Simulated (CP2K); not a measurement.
# PBE/TZV2P-MOLOPT-PBE-GTH (core potential) run of C2H5ClSi (SMILES ClC1C[SiH2]1)

Aim: the energy change on altering one bond length of C2H5ClSi at PBE/TZV2P-MOLOPT-PBE-GTH (core potential), from 2 runs. 

The calculation is run with CP2K 2026.2.

1 further run of the same task is left out (set aside as unsound or not needed).

## (1) The molecule

C2H5ClSi has 9 atoms, charge 0, and is taken as a singlet. As SMILES, `ClC1C[SiH2]1`. The shape is that of a PBE0-D4/def2-TZVP optimisation.

Bond lengths: Cl1–C2 1.761 Å, C2–C3 1.532 Å, C2–Si4 1.855 Å, C3–Si4 1.853 Å, C2–H5 1.084 Å, C3–H6 1.086 Å, C3–H7 1.085 Å, Si4–H8 1.475 Å, Si4–H9 1.478 Å. Some angles: Cl1–C2–C3 117.2°, Cl1–C2–Si4 122.4°, C3–C2–Si4 65.5°, C2–C3–Si4 65.7°, C2–Si4–C3 48.8°, Cl1–C2–H5 110.3°, C3–C2–H5 115.4°, Si4–C2–H5 119.3°, C2–C3–H6 115.0°, C2–C3–H7 116.2°.

## (2) The energy at PBE/TZV2P-MOLOPT-PBE-GTH (core potential)

molecule.inp reads:

```
&GLOBAL
 PROJECT molecule
 RUN_TYPE ENERGY
 PRINT_LEVEL MEDIUM
&END GLOBAL

&FORCE_EVAL
 METHOD Quickstep
 &DFT
  BASIS_SET_FILE_NAME BASIS_MOLOPT_UZH
  POTENTIAL_FILE_NAME POTENTIAL_UZH
  &QS
   METHOD GPW
   EPS_DEFAULT 1.0E-10
  &END QS
  &MGRID
   CUTOFF 400
   REL_CUTOFF 50
   NGRIDS 4
  &END MGRID
  &POISSON
   PERIODIC NONE
   POISSON_SOLVER MULTIPOLE
  &END POISSON
  &SCF
   SCF_GUESS ATOMIC
   EPS_SCF 1.0E-06
   MAX_SCF 80
   ADDED_MOS 5
   &DIAGONALIZATION
    ALGORITHM STANDARD
   &END DIAGONALIZATION
   &MIXING
    METHOD BROYDEN_MIXING
    ALPHA 0.2
    NBUFFER 8
   &END MIXING
  &END SCF
  &XC
   &XC_FUNCTIONAL PBE
   &END XC_FUNCTIONAL
  &END XC
  &PRINT
   &MOMENTS
    PERIODIC F
    REFERENCE COM
    MAX_MOMENT 1
   &END MOMENTS
   &MO ON
    ENERGIES T
    OCCUPATION_NUMBERS T
    NDIGITS 6
    &EACH
     QS_SCF 0
    &END EACH
    ADD_LAST NUMERIC
   &END MO
   &HIRSHFELD OFF
   &END HIRSHFELD
  &END PRINT
 &END DFT
 &SUBSYS
  &CELL
   ABC 9.7 10.4 11.4
   PERIODIC NONE
  &END CELL
  &COORD
   UNIT bohr
   Cl    -1.1531109    -0.7872599    -4.2600096
   C     -0.8363928     0.7058127    -1.3037221
   C      1.7582012     0.5765554    -0.0270231
   Si    -0.7889607    -1.0867815     1.7081234
   H     -1.6999976     2.5636025    -1.3502093
   H      3.1356226    -0.6090587    -0.9792561
   H      2.5430044     2.3600790     0.6124602
   H     -0.8556680    -3.8703481     1.5849133
   H     -1.9348906     0.0600933     3.9822199
  &END COORD
  &TOPOLOGY
   &CENTER_COORDINATES
   &END CENTER_COORDINATES
  &END TOPOLOGY
  &KIND Cl
   BASIS_SET TZV2P-MOLOPT-PBE-GTH-q7
   POTENTIAL GTH-PBE-q7
  &END KIND
  &KIND C
   BASIS_SET TZV2P-MOLOPT-PBE-GTH-q4
   POTENTIAL GTH-PBE-q4
  &END KIND
  &KIND Si
   BASIS_SET TZV2P-MOLOPT-PBE-GTH-q4
   POTENTIAL GTH-PBE-q4
  &END KIND
  &KIND H
   BASIS_SET TZV2P-MOLOPT-PBE-GTH-q1
   POTENTIAL GTH-PBE-q1
  &END KIND
 &END SUBSYS
&END FORCE_EVAL
```

The run is started by

```console
OMP_NUM_THREADS=1 cp2k.psmp molecule.inp > molecule.out
```

Standard output, shortened:

```text
CP2K| version string:                                       CP2K version 2026.2
[...]
 GLOBAL| Method name                                                        CP2K
[...]
 GLOBAL| Run type                                                         ENERGY
[...]
 DFT| Spin restricted Kohn-Sham (RKS) calculation                            RKS
 DFT| Multiplicity                                                             1
[...]
 DFT| Charge                                                                   0
[...]
 FUNCTIONAL| PBE:
 QS| Method:                                                                 GPW
[...]
 QS| Density cutoff [a.u.]:                                                200.0
[...]
 QS| Relative density cutoff [a.u.]:                                        25.0
[...]
                             - Atoms:                                          9
[...]
                             - Spherical basis functions:                    186
[...]
 Number of electrons:                                                         24
[...]
     1 NoMix/Diag. 0.20E+00    5.0     0.76620456       -32.9188559905 -3.29E+01
[...]
    26 Broy./Diag. 0.20E+00    6.1     0.00000048       -33.1939201200  1.14E-06
  *** SCF run converged in    26 steps ***
[...]
  Overlap energy of the core charge distribution:               0.00000113651166
  Self energy of the core charge distribution:                -77.65502286503347
  Core Hamiltonian energy:                                     20.73735531200727
  Hartree energy:                                              33.08980247066732
  Exchange-correlation energy:                                 -9.36605617413260
  Total energy:                                               -33.19392011997984
[...]
                     Mulliken Population Analysis
 #  Atom  Element  Kind  Atomic population                           Net charge
       1     Cl       1          7.322154                             -0.322154
       2     C        2          3.845166                              0.154834
       3     C        2          4.044524                             -0.044524
       4     Si       3          3.629144                              0.370856
       5     H        4          0.999757                              0.000243
       6     H        4          0.992853                              0.007147
       7     H        4          1.010656                             -0.010656
       8     H        4          1.072062                             -0.072062
       9     H        4          1.083684                             -0.083684
 # Total charge                             24.000000                  0.000000
[...]
  Dipole moment [Debye]
    X=  0.4451726E+00 Y=  0.6573031E+00 Z=  0.1750681E+01  Total=      1.9222667
 ENERGY| Total FORCE_EVAL ( QS ) energy [hartree]            -33.193920119979836
[...]
```

It took 2.8 min on 1 thread of Intel Xeon at 2.50GHz (Skylake/Cascade Lake), shared host; peak memory 1.6 GiB.

## (3) The distorted shape

run.inp reads:

```
&GLOBAL
  PROJECT run
  RUN_TYPE ENERGY
  PRINT_LEVEL MEDIUM
&END GLOBAL

&FORCE_EVAL
  METHOD Quickstep
  &DFT
    BASIS_SET_FILE_NAME BASIS_MOLOPT_UZH
    POTENTIAL_FILE_NAME POTENTIAL_UZH
    CHARGE 0
    MULTIPLICITY 1
    &QS
      METHOD GPW
      EPS_DEFAULT 1.0E-10
    &END QS
    # plane-wave cutoff in Ry
    &MGRID
      CUTOFF 400
      REL_CUTOFF 50
      NGRIDS 4
    &END MGRID
    &POISSON
      PERIODIC NONE
      POISSON_SOLVER MULTIPOLE
    &END POISSON
    # SCF settings
    &SCF
      SCF_GUESS ATOMIC
      EPS_SCF 1.0E-06
      MAX_SCF 150
      ADDED_MOS 10
      &DIAGONALIZATION
        ALGORITHM STANDARD
      &END DIAGONALIZATION
      &MIXING
        METHOD PULAY_MIXING
        ALPHA 0.3
        NBUFFER 8
      &END MIXING
    &END SCF
    &XC
      &XC_FUNCTIONAL PBE
      &END XC_FUNCTIONAL
    &END XC
    # extra output
    &PRINT
      &MOMENTS
        PERIODIC F
        REFERENCE COM
        MAX_MOMENT 1
      &END MOMENTS
      &MO ON
        ENERGIES T
        OCCUPATION_NUMBERS T
        NDIGITS 6
        &EACH
          QS_SCF 0
        &END EACH
        ADD_LAST NUMERIC
      &END MO
      &HIRSHFELD OFF
      &END HIRSHFELD
    &END PRINT
  &END DFT
  &SUBSYS
    # vacuum box
    &CELL
      ABC [angstrom] 9.7 10.7 11.4
      PERIODIC NONE
    &END CELL
    &COORD
      UNIT bohr
      Cl    -0.8940540    -1.3445458    -4.2460653
      C     -0.5773359     0.1485268    -1.2897778
      C      2.0172581     0.0192695    -0.0130788
      Si    -0.5299038    -1.6440674     1.7220677
      H     -1.6999976     2.5636025    -1.3502093
      H      3.3946794    -1.1663446    -0.9653118
      H      2.8020613     1.8027931     0.6264045
      H     -0.5966111    -4.4276340     1.5988576
      H     -1.6758337    -0.4971926     3.9961642
    &END COORD
    &TOPOLOGY
      &CENTER_COORDINATES
      &END CENTER_COORDINATES
    &END TOPOLOGY
    &KIND Cl
      BASIS_SET TZV2P-MOLOPT-PBE-GTH-q7
      POTENTIAL GTH-PBE-q7
    &END KIND
    &KIND C
      BASIS_SET TZV2P-MOLOPT-PBE-GTH-q4
      POTENTIAL GTH-PBE-q4
    &END KIND
    &KIND Si
      BASIS_SET TZV2P-MOLOPT-PBE-GTH-q4
      POTENTIAL GTH-PBE-q4
    &END KIND
    &KIND H
      BASIS_SET TZV2P-MOLOPT-PBE-GTH-q1
      POTENTIAL GTH-PBE-q1
    &END KIND
  &END SUBSYS
&END FORCE_EVAL
```

The run is started by

```console
OMP_NUM_THREADS=1 cp2k.psmp run.inp > run.out
```

Standard output, shortened:

```text
CP2K| version string:                                       CP2K version 2026.2
[...]
 GLOBAL| Method name                                                        CP2K
[...]
 GLOBAL| Run type                                                         ENERGY
[...]
 DFT| Spin restricted Kohn-Sham (RKS) calculation                            RKS
 DFT| Multiplicity                                                             1
[...]
 DFT| Charge                                                                   0
[...]
 FUNCTIONAL| PBE:
 QS| Method:                                                                 GPW
[...]
 QS| Density cutoff [a.u.]:                                                200.0
[...]
 QS| Relative density cutoff [a.u.]:                                        25.0
[...]
                             - Atoms:                                          9
[...]
                             - Spherical basis functions:                    186
[...]
 Number of electrons:                                                         24
[...]
     1 NoMix/Diag. 0.30E+00    4.9     0.72737963       -32.8766403438 -3.29E+01
[...]
    20 Pulay/Diag. 0.30E+00    6.4     0.00000065       -33.1597501787 -5.90E-07
  *** SCF run converged in    20 steps ***
[...]
  Overlap energy of the core charge distribution:               0.00000076284629
  Self energy of the core charge distribution:                -77.65502286503347
  Core Hamiltonian energy:                                     20.49916733784055
  Hartree energy:                                              33.27368551978582
  Exchange-correlation energy:                                 -9.27758093409350
  Total energy:                                               -33.15975017865431
[...]
  Dipole moment [Debye]
    X=  0.5541659E+00 Y=  0.4363887E+00 Z=  0.1731655E+01  Total=      1.8698030
 ENERGY| Total FORCE_EVAL ( QS ) energy [hartree]            -33.159750178654306
[...]
```

Run time: 2.3 min. Hardware: 1 thread of Intel Xeon at 2.50GHz (Skylake/Cascade Lake), shared host; peak memory 1.6 GiB.

## (4) Outcome

At PBE/TZV2P-MOLOPT-PBE-GTH (core potential):

| quantity | value |
| --- | --- |
| first shape: total energy | -33.19392 Eh |
| first shape: dipole moment | 1.92 D |
| first shape: HOMO energy | -5.83 eV |
| first shape: LUMO energy | -1.03 eV |
| first shape: HOMO–LUMO gap | 4.80 eV |
| distorted shape: total energy | -33.15975 Eh |
| distorted shape: dipole moment | 1.87 D |
| distorted shape: HOMO energy | -5.83 eV |
| distorted shape: LUMO energy | -1.16 eV |
| distorted shape: HOMO–LUMO gap | 4.67 eV |
| energy change with the C2–H5 bond stretched from 1.084 to 1.410 Å | 0.930 eV |

What this shows: With the C2–H5 bond stretched from 1.084 to 1.410 Å the energy rises by 0.93 eV (21.4 kcal/mol). The first shape isn't relaxed at this level, so the change isn't measured from a minimum.
